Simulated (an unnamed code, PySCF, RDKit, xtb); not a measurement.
# C3H3FNa+: a search for the lowest isomer, part 2 of 3

Given the formula C3H3FNa+ (charge +1) and nothing else, which arrangement of the atoms is the most stable in the gas at 298.15 K, and what are its properties?

xtb, the unnamed code and PySCF; isolated molecules.

### Step 6. After refinement

| label | spin | r2SCAN-D4/def2-SVP (kcal/mol) | B3LYP-D3(BJ)/def2-SVP, relaxed (kcal/mol) | time | note |
| --- | --- | --- | --- | --- | --- |
| c982a | singlet | 0.0 | 0.0 | 47 s |  |
| c958a | singlet | 2.0 | 0.3 | 35 s |  |
| c470b | singlet | 17.4 | 0.3 | 79 s | same minimum as c958a |
| c549a | singlet | 2.1 | 4.4 | 29 s |  |
| c773a | singlet | 13.6 | 14.0 | 37 s | same minimum as c415a |
| c415a | singlet | 13.6 | 14.0 | 40 s |  |

c982a: Bond lengths: C1–C2 1.309 Å, C2–C3 1.301 Å, C3–F4 1.413 Å, F4–Na5 2.099 Å, C1–H6 1.097 Å, C1–H7 1.097 Å, C3–H8 1.090 Å. Angles: C1–C2–C3 177.5°, C2–C3–F4 119.8°, C3–F4–Na5 168.6°, C2–C1–H6 121.3°, C2–C1–H7 121.3°, C2–C3–H8 129.9°, F4–C3–H8 110.4°, H6–C1–H7 117.5°.

c958a: Bond lengths: C1–C2 1.457 Å, C2–C3 1.213 Å, C1–F4 1.427 Å, C2–Na5 2.820 Å, F4–Na5 2.184 Å, C1–H6 1.100 Å, C1–H7 1.100 Å, C3–H8 1.078 Å. Some angles: C1–C2–C3 178.0°, C1–C2–Na5 84.9°, C3–C2–Na5 93.1°, C2–C1–F4 107.5°, C1–F4–Na5 114.0°, C2–Na5–F4 53.6°, C2–C1–H6 112.3°, C2–C1–H7 112.3°, F4–C1–H6 107.2°, F4–C1–H7 107.2°.

c470b: Bond lengths: C1–C2 1.213 Å, C2–C3 1.457 Å, C3–F4 1.427 Å, C2–Na5 2.819 Å, F4–Na5 2.185 Å, C1–H6 1.078 Å, C3–H7 1.100 Å, C3–H8 1.100 Å. Some angles: C1–C2–C3 178.0°, C1–C2–Na5 93.1°, C3–C2–Na5 84.9°, C2–C3–F4 107.5°, C3–F4–Na5 114.0°, C2–Na5–F4 53.6°, C2–C1–H6 177.0°, C2–C3–H7 112.3°, C2–C3–H8 112.3°, F4–C3–H7 107.2°.

c549a: Bond lengths: C1–C2 1.443 Å, C1–C3 1.443 Å, C2–C3 1.316 Å, C1–F4 1.507 Å, F4–Na5 2.058 Å, C1–H6 1.094 Å, C2–H7 1.088 Å, C3–H8 1.088 Å. Some angles: C1–C2–C3 62.9°, C2–C1–C3 54.3°, C2–C1–F4 116.4°, C3–C1–F4 116.4°, C1–C3–C2 62.9°, C1–F4–Na5 177.1°, C1–C2–H7 146.8°, C3–C2–H7 150.3°, C2–C1–H6 130.5°, C3–C1–H6 130.5°.

### Step 7. Harmonic analysis of the finalists

The lowest few in one piece go on as finalists (c415a drops out). Harmonic vibrations at B3LYP-D3(BJ)/def2-SVP test each finalist and give the zero-point energy and the thermal terms. The first, c982a:

Contents of input.yaml:

```yaml
crystal:
  periodic: [false, false, false]
  atoms:
    - {symbol: C, position_ang: [-0.377448, 2.078480, -2.140227]}
    - {symbol: C, position_ang: [-0.591883, 1.410986, -1.035057]}
    - {symbol: C, position_ang: [-0.838181, 0.711455, 0.033346]}
    - {symbol: F, position_ang: [-0.264660, 1.091078, 1.268192]}
    - {symbol: Na, position_ang: [0.755386, 1.965020, 2.880967]}
    - {symbol: H, position_ang: [-1.032131, 2.904749, -2.442362]}
    - {symbol: H, position_ang: [0.459026, 1.827471, -2.803471]}
    - {symbol: H, position_ang: [-1.451908, -0.180423, 0.158598]}
basis:
  gaussian:
    orbitals: def2-SVP
total_charge: 1
hamiltonian:
  xc: {name: B3LYP}
  dispersion: d3bj
scf:
  lower_state_search: off
phonons: {}
```

Run with:

```sh
$ dft run input.yaml --threads 1 --pin off --max-ram 2610MiB --events-out events.jsonl --progress --plain --runs-dir runs
```

Output, cut to the lines that bear on the results:

```text
Warning: RAYON_NUM_THREADS=1 ignored (pool sized by the plan → 1); use --threads N
Functional definition: B3LYP
  name "B3LYP"
[...]
949 factors; integrals over basis functions are off by at most 2.7e-4 eV
[...]
mean field -10280.33275762 eV, -377.7952605828 hartree, gradient 5.1e-6 eV, S^2 0.000000; 0 other end points of the search recorded, 0 dependent functions left out
[...]
Atom 6 at     0.459026     1.827471    -2.803471 Å, force    -0.000281     0.000529    -0.000566 eV/Å
Atom 7 at    -1.451908    -0.180423     0.158598 Å, force     0.000287     0.000724    -0.000351 eV/Å
Dipole moment:     0.682006     0.451696     1.473191 e Å
Vibrations: 34.58 66.48 214.65 274.58 329.38 602.97 617.23 810.40 912.67 959.44 990.57 1157.74 1310.96 1451.53 2082.83 3122.90 3215.34 3254.96 cm⁻¹, zero-point energy 1.327203 eV
Checks for a lower state left out: stability, starts, cluster_reference, orbital_swaps, neighbouring_geometries, increment
```

Run time: 1.9 min. Hardware: 1 thread of Arm Neoverse V1, shared host.

### Step 8. Thermal terms of the finalists

At 298.15 K and 1 atm, ideal gas, rigid rotor and harmonic oscillator:

| label | SMILES | spin | point group | lowest mode (cm⁻¹) | zero-point (kcal/mol) | G − E (kcal/mol) |
| --- | --- | --- | --- | --- | --- | --- |
| c982a | [CH2][C][CH][F][Na] ‡ | singlet | Cs | 35 | 30.6 | 10.8 |
| c958a | [CH][C][CH2][F][Na] ‡ | singlet | Cs | 92 | 31.4 | 12.4 |
| c549a | [Na][F][CH]1[CH][CH]1 ‡ | singlet | Cs | 62 | 31.0 | 12.0 |

‡ marks the bonded skeleton alone, with all bonds drawn single: no Lewis structure was assigned that passes a check against the bond lengths.

### Step 9. Energies at the top level

Each finalist gets a single point at CCSD(T)/def2-SVP + MP2/def2-TZVPP - MP2/def2-SVP.

c982a, CCSD(T)/def2-SVP:

Contents of input.yaml:

```yaml
crystal:
  periodic: [false, false, false]
  atoms:
    - symbol: C
      position_ang: [-0.377448, 2.078480, -2.140227]
    - symbol: C
      position_ang: [-0.591883, 1.410986, -1.035057]
    - symbol: C
      position_ang: [-0.838181, 0.711455, 0.033346]
    - symbol: F
      position_ang: [-0.264660, 1.091078, 1.268192]
    - symbol: Na
      position_ang: [0.755386, 1.965020, 2.880967]
    - symbol: H
      position_ang: [-1.032131, 2.904749, -2.442362]
    - symbol: H
      position_ang: [0.459026, 1.827471, -2.803471]
    - symbol: H
      position_ang: [-1.451908, -0.180423, 0.158598]
basis:
  gaussian: {orbitals: def2-SVP}
total_charge: 1
correlation: {method: ccsd_t, frozen_orbitals: {C: 1, F: 1, Na: 1, H: 0}}
```

Run with:

```sh
$ dft run input.yaml --threads 1 --pin off --max-ram 2610MiB --events-out events.jsonl --progress --plain --runs-dir runs
```

Output, cut to the lines that bear on the results:

```text
Warning: RAYON_NUM_THREADS=1 ignored (pool sized by the plan → 1); use --threads N
Functional definition: HF
  name "HF"
[...]
858 factors; integrals over basis functions are off by at most 1.2e-3 eV
[...]
mean field -10236.54876334 eV, -376.1862284709 hartree, gradient 1.0e-6 eV, S^2 0.000000; 0 other end points of the search recorded, 0 dependent functions left out; unrestricted orbitals would lower it
5 core orbitals not correlated: weight in the atoms' cores, before any rotation towards them, 1.000 or more for the frozen orbitals, at most 0.000 for the correlated occupied ones
reference -10236.54876334 eV, -376.1862284709 hartree; 15, 15 occupied and 66, 66 virtual orbitals, 858 factors
second order -15.47356061 eV of doubles, -0.00000000 eV of singles
cycle   1  -15.79395147 eV  change   -3.2e-1 eV  update   9.9e-2
[...]
cycle  10  -16.35757305 eV  change   -1.0e-5 eV  update   7.2e-6
perturbative correction -0.54119617 eV, -0.0198885924 hartree
Total energy: -10253.44753256 eV, -376.8072467852 hartree
```

Run time: 9.6 s. Hardware: 1 thread of Arm Neoverse V1, shared host.

### Step 10. c982a at MP2/def2-TZVPP

input.yaml: that of step 9 with these lines changed.

```diff
@@ -20,4 +20,7 @@
 basis:
-  gaussian: {orbitals: def2-SVP}
+  gaussian:
+    orbitals: def2-TZVPP
+correlation:
+  method: mp2
+  frozen_orbitals: {C: 1, F: 1, Na: 1, H: 0}
 total_charge: 1
-correlation: {method: ccsd_t, frozen_orbitals: {C: 1, F: 1, Na: 1, H: 0}}
```

Run with:

```sh
$ dft run input.yaml --threads 1 --pin off --max-ram 2610MiB --events-out events.jsonl --progress --plain --runs-dir runs
```

Output, cut to the lines that bear on the results:

```text
Warning: RAYON_NUM_THREADS=1 ignored (pool sized by the plan → 1); use --threads N
[... 2 set-up lines as earlier in the session ...]
[...]
1307 factors; integrals over basis functions are off by at most 7.7e-4 eV
[...]
mean field -10244.91804542 eV, -376.4937939142 hartree, gradient 7.7e-6 eV, S^2 0.000000; 0 other end points of the search recorded, 0 dependent functions left out; unrestricted orbitals would lower it
[...]
5 core orbitals not correlated: weight in the atoms' cores, before any rotation towards them, 1.000 or more for the frozen orbitals, at most 0.000 for the correlated occupied ones
reference -10244.91804542 eV, -376.4937939142 hartree; 15, 15 occupied and 178, 178 virtual orbitals, 1307 factors
second order -23.77948510 eV of doubles, -0.00000000 eV of singles
Total energy: -10268.69753052 eV, -377.3676738734 hartree
```

Run time: 6.3 s. Hardware: 1 thread of Arm Neoverse V1, shared host.

### Step 11. c958a at CCSD(T)/def2-SVP

Contents of input.yaml:

```yaml
crystal:
  periodic: [false, false, false]
  atoms:
    - {symbol: C, position_ang: [-0.418135, 1.376419, 1.556105]}
    - {symbol: C, position_ang: [-0.100043, -0.007491, 1.883754]}
    - {symbol: C, position_ang: [0.149954, -1.171073, 2.119179]}
    - {symbol: F, position_ang: [-0.990530, 1.387798, 0.248473]}
    - {symbol: Na, position_ang: [-1.142423, -0.587649, -0.671575]}
    - {symbol: H, position_ang: [-1.163625, 1.807206, 2.240810]}
    - {symbol: H, position_ang: [0.477245, 2.014729, 1.524352]}
    - {symbol: H, position_ang: [0.392194, -2.189338, 2.379030]}
basis:
  gaussian:
    orbitals: def2-SVP
total_charge: 1
correlation:
  method: ccsd_t
  frozen_orbitals: {C: 1, F: 1, Na: 1, H: 0}
```

Run with:

```sh
$ dft run input.yaml --threads 1 --pin off --max-ram 2610MiB --events-out events.jsonl --progress --plain --runs-dir runs
```

Output, cut to the lines that bear on the results:

```text
Warning: RAYON_NUM_THREADS=1 ignored (pool sized by the plan → 1); use --threads N
[... 2 set-up lines as earlier in the session ...]
[...]
859 factors; integrals over basis functions are off by at most 1.1e-3 eV
[...]
mean field -10236.71550733 eV, -376.1923561995 hartree, gradient 2.3e-6 eV, S^2 0.000000; 0 other end points of the search recorded, 0 dependent functions left out
5 core orbitals not correlated: weight in the atoms' cores, before any rotation towards them, 1.000 or more for the frozen orbitals, at most 0.000 for the correlated occupied ones
reference -10236.71550733 eV, -376.1923561995 hartree; 15, 15 occupied and 66, 66 virtual orbitals, 859 factors
second order -15.58416508 eV of doubles, -0.00000000 eV of singles
cycle   1  -15.75782207 eV  change   -1.7e-1 eV  update   9.6e-2
[...]
cycle   9  -16.30477439 eV  change   -1.0e-5 eV  update   1.9e-5
perturbative correction -0.52222495 eV, -0.0191914131 hartree
Total energy: -10253.54250668 eV, -376.8107370196 hartree
```

Wall time 9.3 s (1 thread of Arm Neoverse V1, shared host).

For c982a the log finds that unrestricted Hartree-Fock orbitals lie lower, a sign to watch the closed-shell reference there.

### Step 12. Free energies and the winner

Energies in kcal/mol from c958a; G adds the thermal terms to the CCSD(T)/def2-SVP + MP2/def2-TZVPP - MP2/def2-SVP energy. The columns left of the relaxed level are at the tight-binding geometries.

| label | SMILES | spin | GFN2-xTB | HF/STO-3G | r2SCAN-D4/def2-SVP | B3LYP-D3(BJ)/def2-SVP | HF/def2-SVP | MP2/def2-SVP | CCSD(T)/def2-SVP + MP2/def2-TZVPP - MP2/def2-SVP | G | share at equilibrium | T1 |
| --- | --- | --- | --- | --- | --- | --- | --- | --- | --- | --- | --- | --- |
| c958a | [CH][C][CH2][F][Na] ‡ | singlet | 0.0 | 0.0 | 0.0 | 0.0 | 0.0 | 0.0 | 0.0 | 0.0 | 97.6 % | 0.011 |
| c982a | [CH2][C][CH][F][Na] ‡ | singlet | 2.5 | 13.5 | -2.0 | -0.3 | 3.8 | 6.4 | 3.8 | 2.2 | 2.4 % | 0.012 |
| c549a | [Na][F][CH]1[CH][CH]1 ‡ | singlet | 11.0 | 19.6 | 0.1 | 4.0 | 7.4 | 4.9 | 8.8 | 8.3 | < 0.1 % | 0.010 |

‡ marks the bonded skeleton alone, with all bonds drawn single: no Lewis structure was assigned that passes a check against the bond lengths.

Lowest found: c958a, `[CH][C][CH2][F][Na]` ‡, a singlet of point group Cs. Bond lengths: C1–C2 1.457 Å, C2–C3 1.213 Å, C1–F4 1.427 Å, C2–Na5 2.820 Å, F4–Na5 2.184 Å, C1–H6 1.100 Å, C1–H7 1.100 Å, C3–H8 1.078 Å. Some angles: C1–C2–C3 178.0°, C1–C2–Na5 84.9°, C3–C2–Na5 93.1°, C2–C1–F4 107.5°, C1–F4–Na5 114.0°, C2–Na5–F4 53.6°, C2–C1–H6 112.3°, C2–C1–H7 112.3°, F4–C1–H6 107.2°, F4–C1–H7 107.2°.

```xyz
8

C    -0.4181    1.3764    1.5561
C    -0.1000   -0.0075    1.8838
C     0.1500   -1.1711    2.1192
F    -0.9905    1.3878    0.2485
Na   -1.1424   -0.5876   -0.6716
H    -1.1636    1.8072    2.2408
H     0.4772    2.0147    1.5244
H     0.3922   -2.1893    2.3790
```

‡ marks the bonded skeleton alone, with all bonds drawn single: no Lewis structure was assigned that passes a check against the bond lengths.

### Step 13. Density, orbitals and dipole (PBE0/def2-TZVPD)

Contents of input.yaml:

```yaml
crystal:
  periodic: [false, false, false]
  atoms:
    - symbol: C
      position_ang: [-0.418135, 1.376419, 1.556105]
    - symbol: C
      position_ang: [-0.100043, -0.007491, 1.883754]
    - symbol: C
      position_ang: [0.149954, -1.171073, 2.119179]
    - symbol: F
      position_ang: [-0.990530, 1.387798, 0.248473]
    - symbol: Na
      position_ang: [-1.142423, -0.587649, -0.671575]
    - symbol: H
      position_ang: [-1.163625, 1.807206, 2.240810]
    - symbol: H
      position_ang: [0.477245, 2.014729, 1.524352]
    - symbol: H
      position_ang: [0.392194, -2.189338, 2.379030]
basis:
  gaussian:
    orbitals: def2-TZVPD
total_charge: 1
hamiltonian:
  xc: {name: PBE0}
output: {forces: true, orbitals: {seedname: orbitals}}
```

Run with:

```sh
$ dft run input.yaml --threads 1 --pin off --max-ram 2610MiB --events-out events.jsonl --progress --plain --runs-dir runs
```

Output, cut to the lines that bear on the results:

```text
Warning: RAYON_NUM_THREADS=1 ignored (pool sized by the plan → 1); use --threads N
Functional definition: PBE0
  name "PBE0"
[...]
1202 factors; their error is unknown
[...]
mean field -10278.98493525 eV, -377.7457290240 hartree, gradient 4.1e-5 eV, S^2 0.000000; 0 other end points of the search recorded, 0 dependent functions left out
[...]
reference -10278.98496952 eV, -377.7457302835 hartree; 20, 20 occupied and 193, 193 virtual orbitals, 1202 factors
[...]
Atom 3 at    -0.990530     1.387798     0.248473 Å, force     0.107116     0.140716     0.286086 eV/Å
Atom 4 at    -1.142423    -0.587649    -0.671575 Å, force     0.020866    -0.110495     0.015776 eV/Å
Atom 5 at    -1.163625     1.807206     2.240810 Å, force     0.182740    -0.136686    -0.219431 eV/Å
Atom 6 at     0.477245     2.014729     1.524352 Å, force    -0.250299    -0.191443    -0.030353 eV/Å
Atom 7 at     0.392194    -2.189338     2.379030 Å, force    -0.077700     0.334910    -0.081027 eV/Å
Dipole moment:    -0.237495    -0.682906    -0.741705 e Å
```

It took 13 s on 1 thread of Arm Neoverse V1, shared host.

### Step 14. Frequencies after a tight-binding relaxation (GFN2-xTB)

Contents of start.xyz:

```xyz
8
c958a
C     -0.418135     1.376419     1.556105
C     -0.100043    -0.007491     1.883754
C      0.149954    -1.171073     2.119179
F     -0.990530     1.387798     0.248473
Na    -1.142423    -0.587649    -0.671575
H     -1.163625     1.807206     2.240810
H      0.477245     2.014729     1.524352
H      0.392194    -2.189338     2.379030
```

Run with:

```sh
$ xtb start.xyz --gfn 2 --ohess tight --chrg 1
```

Output, cut to the lines that bear on the results:

```text
[...]
         ::                     SUMMARY                     ::
         :::::::::::::::::::::::::::::::::::::::::::::::::::::
         :: total energy             -12.454551659795 Eh    ::
         :: gradient norm              0.000346403711 Eh/a0 ::
         :: HOMO-LUMO gap              3.030292444959 eV    ::
         ::.................................................::
         :: SCC energy               -12.650714155268 Eh    ::
         :: -> isotropic ES            0.155533587889 Eh    ::
         :: -> anisotropic ES         -0.007470229423 Eh    ::
         :: -> anisotropic XC          0.008930274363 Eh    ::
         :: -> dispersion             -0.002865800652 Eh    ::
         :: repulsion energy           0.196162495473 Eh    ::
         :: add. restraining           0.000000000000 Eh    ::
         :: total charge               1.000000000000 e     ::
         :::::::::::::::::::::::::::::::::::::::::::::::::::::
[...]
          | TOTAL ENERGY              -12.454551659791 Eh   |
          | TOTAL ENTHALPY            -12.399688009181 Eh   |
          | TOTAL FREE ENERGY         -12.437945157451 Eh   |
          | GRADIENT NORM               0.000346416856 Eh/α |
[...]
```

### Step 15. Electronic excitations (TD-B3LYP/def2-SVPD)

An in-house driver calls PySCF's response routines at TD-B3LYP/def2-SVPD; it has no typed input.

Output:

```text
coarse grid: 7832 points
cycle   1  E = -377.7141268914  dE =  5.638e-01  |g| = 4.630e-01  |ddm| = 7.290e+00
cycle   2  E = -377.6739353852  dE =  4.019e-02  |g| = 6.796e-01  |ddm| = 1.970e+00
cycle   3  E = -377.7530848818  dE = -7.915e-02  |g| = 9.811e-02  |ddm| = 6.395e-01
cycle   4  E = -377.7545598923  dE = -1.475e-03  |g| = 5.522e-02  |ddm| = 1.537e-01
cycle   5  E = -377.7552526830  dE = -6.928e-04  |g| = 1.777e-02  |ddm| = 7.681e-02
cycle   6  E = -377.7553280171  dE = -7.533e-05  |g| = 3.146e-03  |ddm| = 2.534e-02
cycle   7  E = -377.7553306087  dE = -2.592e-06  |g| = 4.913e-04  |ddm| = 7.088e-03
final grid: 72664 points
cycle   8  E = -377.8067714733  dE = -3.088e-05  |g| = 6.579e-03  |ddm| = 7.601e-02
cycle   9  E = -377.8067611639  dE =  1.031e-05  |g| = 1.035e-02  |ddm| = 1.368e-02
cycle  10  E = -377.8067788251  dE = -1.766e-05  |g| = 6.931e-04  |ddm| = 7.886e-03
cycle  11  E = -377.8067788789  dE = -5.378e-08  |g| = 4.420e-04  |ddm| = 1.262e-03
cycle  12  E = -377.8067789242  dE = -4.535e-08  |g| = 1.353e-04  |ddm| = 5.717e-04
cycle  13  E = -377.8067789288  dE = -4.582e-09  |g| = 1.870e-05  |ddm| = 1.541e-04
cycle  14  E = -377.8067789289  dE = -8.026e-11  |g| = 4.378e-06  |ddm| = 3.121e-05
converged SCF energy = -377.8067789289

Static polarisability (au): isotropic 37.043, principal 28.104 32.836 50.189

Singlet excitations
state   eV       nm        f      main configurations
  1   5.7097    217.1   0.00009   H->L+1 0.87, H->L 0.11
  2   6.1246    202.4   0.01163   H->L 0.88, H->L+1 0.11
  3   6.6381    186.8   0.01310   H-1->L+1 0.54, H->L+2 0.36, H-1->L 0.08
  4   6.8263    181.6   0.07804   H-1->L 0.89, H-1->L+1 0.09
  5   7.4017    167.5   0.00032   H-1->L+2 0.99
  6   8.3428    148.6   0.01936   H->L+4 0.98
  7   8.3973    147.6   0.03255   H->L+3 0.96
  8   8.6091    144.0   0.00025   H-2->L 0.37, H-2->L+1 0.36, H->L+5 0.24

Triplet excitations (Tamm-Dancoff, eV): 5.2409 5.2551 5.8281
```

The roots found:

| excited state | energy (eV) | strength |
| --- | --- | --- |
| 1 | 5.710 | 0.0001 |
| 2 | 6.125 | 0.0116 |
| 3 | 6.638 | 0.0131 |
| 4 | 6.826 | 0.0780 |
| 5 | 7.402 | 0.0003 |
| 6 | 8.343 | 0.0194 |
| 7 | 8.397 | 0.0326 |
| 8 | 8.609 | 0.0003 |

(Continued in part 3 of 3.)
